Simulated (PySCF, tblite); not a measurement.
**C₂H₈BrGeSi radical: geometry, infrared bands and EPR parameters**

What infrared bands and EPR parameters should C₂H₈BrGeSi radical (`[CH2][SiH2][CH2][GeH2][Br]`) show?

Computed with tblite 0.8.0 and PySCF 2.14.0, with density-fitted response routines of our own, on a single molecule in the gas phase. Atoms are numbered from 0 throughout.

### 1 The molecule as given

13 atoms, charge 0, multiplicity 2; geometry from: force field or distance geometry start.

Bonds of the start (Å): C0–Si1 1.87, Si1–C2 1.87, C2–Ge3 1.93, Ge3–Br4 2.34, C0–H5 1.10, C0–H6 1.12, Si1–H7 1.45, Si1–H8 1.48, C2–H9 1.12, C2–H10 1.11, Ge3–H11 1.56, Ge3–H12 1.54.

### 2 Geometry optimisation with GFN2-xTB

Job settings and geometry (Å):

```
{"job": {"kind": "relax", "xc": "GFN2-xTB", "basis": "xTB"}, "charge": 0, "multiplicity": 2}
C     -1.805800    -0.072300     1.246800
Si    -1.079200    -0.858900    -0.282100
C      0.177900     0.281000    -1.065100
Ge     1.688600     0.571700     0.106300
Br     2.782700    -1.456100     0.509600
H     -1.032500     0.075400     2.012800
H     -2.254000     0.914700     0.971600
H     -2.143400    -1.135300    -1.231600
H     -0.417300    -2.131600     0.098100
H     -0.320100     1.258100    -1.277700
H      0.521400    -0.166000    -2.020000
H      1.207400     1.165400     1.460900
H      2.670100     1.554500    -0.547300
```

The run is started by

```console
$ OMP_NUM_THREADS=1 python probes_run.py task.json out
```

The driver reads the jobs from task.json and runs them one after another.

What it wrote:

```text
step      E/eV     max force
  0    -436.29132    2.112
  1    -436.44397    1.462
  2    -436.55294    0.807
  3    -436.61939    0.677
  4    -436.68261    0.733
  5    -436.70615    0.509
  6    -436.71971    0.318
  7    -436.72642    0.267
  8    -436.73274    0.232
  9    -436.74118    0.220
 10    -436.74782    0.202
 11    -436.75172    0.195
 12    -436.75440    0.184
 13    -436.75725    0.157
 14    -436.76040    0.132
 15    -436.76327    0.136
 16    -436.76560    0.167
 17    -436.76812    0.191
 18    -436.77160    0.186
 19    -436.77564    0.136
 20    -436.77906    0.129
 21    -436.78160    0.155
 22    -436.78388    0.184
 23    -436.78645    0.163
 24    -436.78925    0.126
 25    -436.79144    0.133
 26    -436.79274    0.088
 27    -436.79355    0.069
 28    -436.79416    0.063
 29    -436.79468    0.050
 30    -436.79511    0.077
 31    -436.79547    0.052
 32    -436.79578    0.043
 33    -436.79603    0.051
 34    -436.79622    0.040
 35    -436.79641    0.036
 36    -436.79657    0.040
 37    -436.79670    0.031
 38    -436.79683    0.036
 39    -436.79698    0.030
 40    -436.79714    0.034
 41    -436.79729    0.036
 42    -436.79742    0.026
 43    -436.79752    0.023
 44    -436.79759    0.025
 45    -436.79766    0.025
 46    -436.79774    0.025
 47    -436.79784    0.039
 48    -436.79796    0.039
 49    -436.79806    0.025
 50    -436.79812    0.019
 51    -436.79816    0.018
 52    -436.79820    0.024
 53    -436.79824    0.022
 54    -436.79829    0.022
 55    -436.79833    0.015
 56    -436.79835    0.015
 57    -436.79838    0.018
 58    -436.79843    0.026
 59    -436.79848    0.031
 60    -436.79854    0.023
 61    -436.79858    0.016
 62    -436.79863    0.020
 63    -436.79868    0.032
 64    -436.79878    0.048
 65    -436.79893    0.056
 66    -436.79910    0.042
 67    -436.79921    0.025
 68    -436.79927    0.021
 69    -436.79935    0.029
 70    -436.79952    0.056
 71    -436.79988    0.088
 72    -436.80046    0.111
 73    -436.80111    0.092
 74    -436.80170    0.043
 75    -436.80207    0.051
 76    -436.80238    0.050
 77    -436.80213    0.179
 78    -436.80323    0.092
 79    -436.80389    0.062
 80    -436.80221    0.419
 81    -436.80488    0.069
 82    -436.80547    0.046
 83    -436.80087    0.457
 84    -436.80617    0.047
 85    -436.80663    0.036
 86    -436.80443    0.350
 87    -436.80741    0.028
 88    -436.80775    0.028
 89    -436.80816    0.094
 90    -436.80837    0.048
 91    -436.80867    0.031
 92    -436.80904    0.047
 93    -436.80935    0.050
 94    -436.80974    0.042
 95    -436.80996    0.033
 96    -436.81016    0.039
 97    -436.81027    0.042
 98    -436.81044    0.042
 99    -436.81067    0.042
100    -436.81090    0.032
101    -436.81105    0.017
102    -436.81109    0.021
103    -436.81111    0.016
104    -436.81113    0.017
105    -436.81136    0.033
106    -436.81151    0.041
107    -436.81176    0.046
108    -436.81195    0.040
109    -436.81209    0.034
110    -436.81218    0.030
111    -436.81224    0.028
112    -436.81232    0.021
113    -436.81243    0.035
114    -436.81250    0.036
115    -436.81258    0.031
116    -436.81264    0.045
117    -436.81276    0.043
118    -436.81293    0.075
119    -436.81306    0.041
120    -436.81323    0.043
121    -436.81334    0.029
122    -436.81341    0.026
123    -436.81349    0.025
124    -436.81360    0.027
125    -436.81368    0.019
126    -436.81372    0.014
127    -436.81375    0.012
128    -436.81377    0.018
129    -436.81380    0.019
130    -436.81383    0.012
131    -436.81385    0.009
```

Relaxation path: (not every step is listed)

| step | energy from step 0 (eV) | largest force (eV/Å) |
| --- | --- | --- |
| 0 | 0.0000 | 2.1124 |
| 1 | -0.1526 | 1.4619 |
| 2 | -0.2616 | 0.8073 |
| 3 | -0.3281 | 0.6769 |
| 4 | -0.3913 | 0.7331 |
| 5 | -0.4148 | 0.5094 |
| 6 | -0.4284 | 0.3182 |
| 7 | -0.4351 | 0.2671 |
| 8 | -0.4414 | 0.2322 |
| 19 | -0.4843 | 0.1365 |
| 30 | -0.5038 | 0.0771 |
| 41 | -0.5060 | 0.0356 |
| 52 | -0.5069 | 0.0240 |
| 63 | -0.5074 | 0.0315 |
| 74 | -0.5104 | 0.0435 |
| 85 | -0.5153 | 0.0364 |
| 96 | -0.5188 | 0.0388 |
| 107 | -0.5204 | 0.0462 |
| 118 | -0.5216 | 0.0747 |
| 126 | -0.5224 | 0.0137 |
| 127 | -0.5224 | 0.0121 |
| 128 | -0.5224 | 0.0176 |
| 129 | -0.5225 | 0.0187 |
| 130 | -0.5225 | 0.0118 |
| 131 | -0.5225 | 0.0094 |

Distances of close pairs at the start and the end, largest changes first:

| bond | before (Å) | after (Å) | change (Å) |
| --- | --- | --- | --- |
| Ge3–Br4 | 2.339 | 2.280 | -0.059 |
| Si1–C2 | 1.869 | 1.921 | +0.052 |
| C0–H6 | 1.118 | 1.075 | -0.043 |
| Ge3–H11 | 1.555 | 1.516 | -0.039 |
| C2–Ge3 | 1.934 | 1.966 | +0.033 |
| C2–H9 | 1.117 | 1.089 | -0.028 |
| C0–Si1 | 1.867 | 1.842 | -0.024 |
| C0–H5 | 1.098 | 1.078 | -0.020 |

The final coordinates are the input of the step that follows.

### 3 Vibrational analysis with GFN2-xTB

Job settings and geometry (Å):

```
{"job": {"kind": "ir", "xc": "GFN2-xTB", "basis": "xTB"}, "charge": 0, "multiplicity": 2}
C     -1.614142    -0.067369     1.273070
Si    -1.181762    -0.781479    -0.369055
C      0.240154     0.250457    -1.146022
Ge     1.731035     0.679996     0.061804
Br     2.515171    -1.215417     1.057059
H     -0.866898     0.166999     2.014485
H     -2.628340     0.075627     1.600028
H     -2.315004    -0.709945    -1.296513
H     -0.690912    -2.164706    -0.262887
H     -0.152774     1.192422    -1.525655
H      0.638846    -0.293655    -2.003572
H      1.373396     1.597791     1.214351
H      2.946843     1.269764    -0.634821
```

What it wrote:

```text
mode    cm-1     km/mol
  1      19.0      1.88
  2      47.1      0.14
  3      77.3      4.25
  4     105.0      0.88
  5     152.6      4.26
  6     206.5      1.00
  7     290.0      8.38
  8     402.0     41.95
  9     432.0     26.05
 10     511.3      8.54
 11     537.4     43.96
 12     578.8     11.28
 13     611.6      2.86
 14     631.8    102.70
 15     696.4    114.93
 16     697.2    421.99
 17     728.1    220.77
 18     741.9    130.33
 19     780.0    223.15
 20     828.2    194.00
 21     846.6     58.18
 22     999.1     15.28
 23    1099.1     44.91
 24    1383.0      6.94
 25    1431.0      0.02
 26    1827.0    269.37
 27    1898.4    419.71
 28    2177.9    214.45
 29    2237.0    398.92
 30    2954.2     29.64
 31    2978.1     21.87
 32    3074.6     10.89
 33    3133.1     27.00
```

The strongest bands and the atoms that carry them (share of the mass-weighted mode):

| cm⁻¹ | km/mol | atoms |
| --- | --- | --- |
| 697 | 422.0 | H12 22 %, H7 18 %, H8 15 %, H11 12 % |
| 728 | 220.8 | C2 29 %, H8 13 %, H7 12 % |
| 780 | 223.2 | H8 43 %, H7 41 % |
| 828 | 194.0 | H11 48 %, H12 45 % |
| 1827 | 269.4 | H12 70 %, H11 29 % |
| 1898 | 419.7 | H11 69 %, H12 29 % |
| 2178 | 214.4 | H8 96 % |
| 2237 | 398.9 | H7 96 % |

### 4 g tensor and hyperfine couplings: B3LYP/def2-TZVP-core+pcH-1

The job, as its differences from that of step 3:

```diff
@@ -1,2 +1,2 @@
-{"job": {"kind": "ir", "xc": "GFN2-xTB", "basis": "xTB"}, "charge": 0, "multiplicity": 2}
+{"job": {"kind": "epr", "basis": "pcH-1"}, "charge": 0, "multiplicity": 2}
 C     -1.614142    -0.067369     1.273070
```

Method: UKS B3LYP, def2-TZVP-core on Br Ge, pcH-1 on C H Si, non-relativistic, mean-field spin-orbit, GIAO.

What it wrote:

```text
UKS, coarse grid
  cycle   1  E = -5021.66979483  |g| = 2.05e+00
  cycle   2  E = -5021.61984917  |g| = 1.05e+00
  cycle   3  E = -5021.72475121  |g| = 5.98e-01
  cycle   4  E = -5021.79957862  |g| = 8.42e-02
  cycle   5  E = -5021.80131799  |g| = 2.06e-02
  cycle   6  E = -5021.80149502  |g| = 7.57e-03
  cycle   7  E = -5021.80152042  |g| = 1.35e-03
  cycle   8  E = -5021.80151573  |g| = 6.55e-04
UKS, final grid
  cycle   1  E = -5021.80155474  |g| = 8.03e-04
  cycle   2  E = -5021.80155449  |g| = 1.18e-03
  cycle   3  E = -5021.80155501  |g| = 6.94e-05
  cycle   4  E = -5021.80155501  |g| = 4.91e-05
  cycle   5  E = -5021.80155502  |g| = 1.48e-05
E = -5021.80155502 Eh   <S^2> = 0.7533 (exact 0.7500)
g shifts (ppm)      1          2          3
  rmc          -123       -123       -123
  gc             22         23         23
  oz_so         170        686       1061
  total          69        586        961
hyperfine (MHz)  atom isotope    a_iso     a_fc   dipolar eigenvalues
    0   13C      81.65      81.75    -76.34    -75.87    152.21
    1  29Si      48.02      48.10     -2.42      0.37      2.05
    2   13C      24.52      24.54     -2.35     -2.16      4.51
    3  73Ge       0.31       0.31     -0.13      0.04      0.09
    4  79Br       0.39       0.31     -1.30     -0.74      2.04
    5    1H     -57.79     -57.80    -36.83     -0.92     37.75
    6    1H     -58.28     -58.29    -37.11     -0.72     37.82
    7    1H       3.71       3.71     -3.19     -2.73      5.92
    8    1H      84.15      84.15     -3.59     -1.37      4.96
    9    1H      -2.00      -2.00     -2.80     -1.45      4.25
   10    1H       4.38       4.38     -1.94     -1.05      2.99
   11    1H       0.77       0.77     -1.89     -1.72      3.61
   12    1H      -0.26      -0.26     -0.62     -0.55      1.17
```

Run time: 5.1 min. Hardware: 1 thread of Arm Neoverse V1, shared host; peak memory 1.4 GiB.

Principal g values 2.00239, 2.00291, 2.00328; g(iso) = 2.00286, against 2.00232 for a free electron.

Hyperfine couplings; where a row names several nuclei, a(iso) is their mean (it holds for fast rotation or exchange) and the dipolar term the largest among them:

| nuclei | isotope | a(iso) (MHz) | a(iso) (G, at g = 2.0023) | largest dipolar term (MHz) |
| --- | --- | --- | --- | --- |
| C0 | 13C | 81.7 | 29.1 | 152.2 |
| H5, H6 | 1H | -58.0 | -20.7 | 37.8 |
| Si1 | 29Si | 48.0 | 17.1 | -2.4 |
| H7, H8 | 1H | 43.9 | 15.7 | 5.9 |
| C2 | 13C | 24.5 | 8.7 | 4.5 |
| H9, H10 | 1H | 1.2 | 0.4 | 4.3 |
| Br4 | 79Br | 0.4 | 0.1 | 2.0 |
| Ge3 | 73Ge | 0.3 | 0.1 | -0.1 |
| H11, H12 | 1H | 0.3 | 0.1 | 3.6 |

Mulliken spin populations:

C0 1.05; Si1 -0.03; C2 0.02; Ge3 0.00; Br4 0.00; H5 -0.04; H6 -0.04; H7 0.00; H8 0.05; H9 0.00; H10 0.00; H11 0.00; H12 0.00

In first order the couplings over 0.8 MHz of 1H give 27 distinct lines over 73.6 G, if the averaged nuclei exchange fast; the same motion can average rows kept apart here too.

The fields below are evaluated on a grid from the run's orbitals.

ELF in a plane through or near 7 of the atoms.

Ten even steps from '0' (0.00) to '9' (1.00):
```
0000000000000000000000000000
0000000000000000000000000000
0000000000000000000000000000
0000000001100003630000000000
0000000015640019982011000000
0000000058981039995477400000
0000000168993029986999920000
0000222232463005722999820000
0004898426322002752788500000
0018999734624212898521000000
0019999921278775124200000000
0007999943782488115752000000
0003898412565278369999400000
0000242001587554399999710000
0000000002798520179999600000
0000000001687310049998200000
0000000000243100005761000000
0000000000000000000000000000
0000000000000000000000000000
0000000000000000000000000000
```
The map spans 11.7 Å across and 9.1 Å up, centred on the molecule. Atoms in the plane (x, y in Å): C0 (1.7, 1.1), C2 (-0.5, -1.1), Ge3 (-1.8, 0.4), H5 (1.1, 1.9), H6 (2.7, 1.3), H7 (2.2, -1.6), H12 (-3.2, -0.1).

On the surface of density 0.002 e/bohr³ the electrostatic potential runs from -0.58 V near Br4 to 1.17 V near H9.

The spin density lies nearest to C0 69 %; H5, H6 about 10 % each.

### 5 Outcome

| quantity | value |
| --- | --- |
| strongest single infrared mode (GFN2-xTB) | 697 cm⁻¹, 422 km/mol |
| zero-point energy (GFN2-xTB) | 50.2 kcal/mol |
| g(iso) (B3LYP) | 2.00286 |
| ⟨S²⟩ | 0.753 (exact 0.75) |
| largest a(iso) (averaged by class) | 13C on C0, 81.7 MHz |
| potential on the surface of density 0.002 e/bohr³, 1st and 99th percentile | -0.58 V and 1.17 V |

The optimisation took 131 steps and gained 0.523 eV; among the close pairs (by a distance rule), Ge3–Br4 changed most, from 2.339 to 2.280 Å. No mode is imaginary among the 33: a minimum at this level. GFN2-xTB is a fitted tight-binding method: band positions and strengths are rough. Its intensities can rank the bands wrongly. C0 carries the largest spin population, 1.05 e. The isotropic g lies 0.5 ppt above the free-electron value. The hyperfine terms hold no scalar relativity, which the heavier nuclei need. These values are for one conformer; the search (at its own cheap level) found 2 more, at 0.26, 1.20 kcal/mol, and measured spectra average over such forms.
